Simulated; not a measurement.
# GeAsH2 (doublet): inputs that go wrong at a displaced geometry (v1)

2 inputs are run for GeAsH2 (doublet) as typed; the log has to tell whether the result can be used and what must change.

The runs use an electronic-structure code, Gaussian basis; the settings change from run to run.

23 further runs of the same task are left out: 9 that didn't finish, 14 set aside as unsound or not needed. Runs told in other sessions of the task aren't counted.

**1. The system**

The geometry is a PBE0/def2-TZVP stationary point (not a proven minimum) with its atoms shifted at random (size 0.040 Å). No spin-orbit coupling is included. The filled d shell of Ge, As may be among the frozen orbitals whatever the setting's name suggests.

4 atoms, charge 0, spin multiplicity 2.

Atoms are counted from 1 here; the program's logs count them from 0.

Bond lengths: Ge1–As2 2.478 Å, Ge1–H3 1.641 Å, As2–H4 1.537 Å. Angles: As2–Ge1–H3 88.0°, Ge1–As2–H4 94.2°.

**2. Attempt 1**

Contents of in.yaml:

```yaml
crystal:
  periodic: [false, false, false]
  atoms:
    - {symbol: Ge, position_ang: [0.000475, -0.043618, 1.258395]}
    - {symbol: As, position_ang: [-0.000358, 0.040807, -1.218383]}
    - {symbol: H, position_ang: [0.047606, 1.596356, 1.257019]}
    - {symbol: H, position_ang: [-0.055171, -1.486171, -1.382675]}
basis:
  gaussian: {orbitals: cc-pVDZ}
magnetization: {spin_polarized: false, initial_magnetization: 1}
correlation: {method: sc_nevpt2, electrons: valence, active_space: {window: {electrons: 3, orbitals: 3}, places: [1, 2]}}
```

Started as:

```console
dft run in.yaml --threads 1 --pin off --events-out ev --progress --plain --max-ram 2393MiB
```

Output:

```text
Error: invalid value for `correlation.active_space`: name one of window, places and ras
```

It took 0.03 s on 1 thread of Arm Neoverse V1, shared host.

What is wrong: The run was refused. The active space is defined twice. Fix: keep one definition.

**3. Attempt 2**

Contents of in.yaml:

```yaml
crystal:
  periodic: [false, false, false]
  atoms:
    - {symbol: Ge, position_ang: [0.000475, -0.043618, 1.258395]}
    - {symbol: As, position_ang: [-0.000358, 0.040807, -1.218383]}
    - {symbol: H, position_ang: [0.047606, 1.596356, 1.257019]}
    - {symbol: H, position_ang: [-0.055171, -1.486171, -1.382675]}
basis:
  gaussian: {orbitals: 6-31G}
magnetization: {spin_polarized: false, initial_magnetization: 1}
hamiltonian: {xc: pbe}
correlation: {method: sc_nevpt2, electrons: outside_noble_gas, active_space: {window: {electrons: 3, orbitals: 3}}}
scf: {omitted_lower_state_checks: [cluster_reference]}
```

Same command.

Output:

```text
Error: invalid value for `correlation.active_space`: it starts from restricted Hartree–Fock orbitals; set hamiltonian.xc: hf without magnetization.spin_polarized
```

It took 0.03 s on 1 thread of Arm Neoverse V1, shared host.

What is wrong: The run was refused. An active space is asked on a functional's orbitals. To mend it, start from Hartree-Fock.

**4. Summary**

| attempt | level | ended | cause | time |
| --- | --- | --- | --- | --- |
| 1 | NEVPT2(3,3)/cc-pVDZ | refused | the active space is defined twice | 0.03 s |
| 2 | NEVPT2(3,3)/6-31G | refused | an active space is asked on a functional's orbitals | 0.03 s |

2 refused.
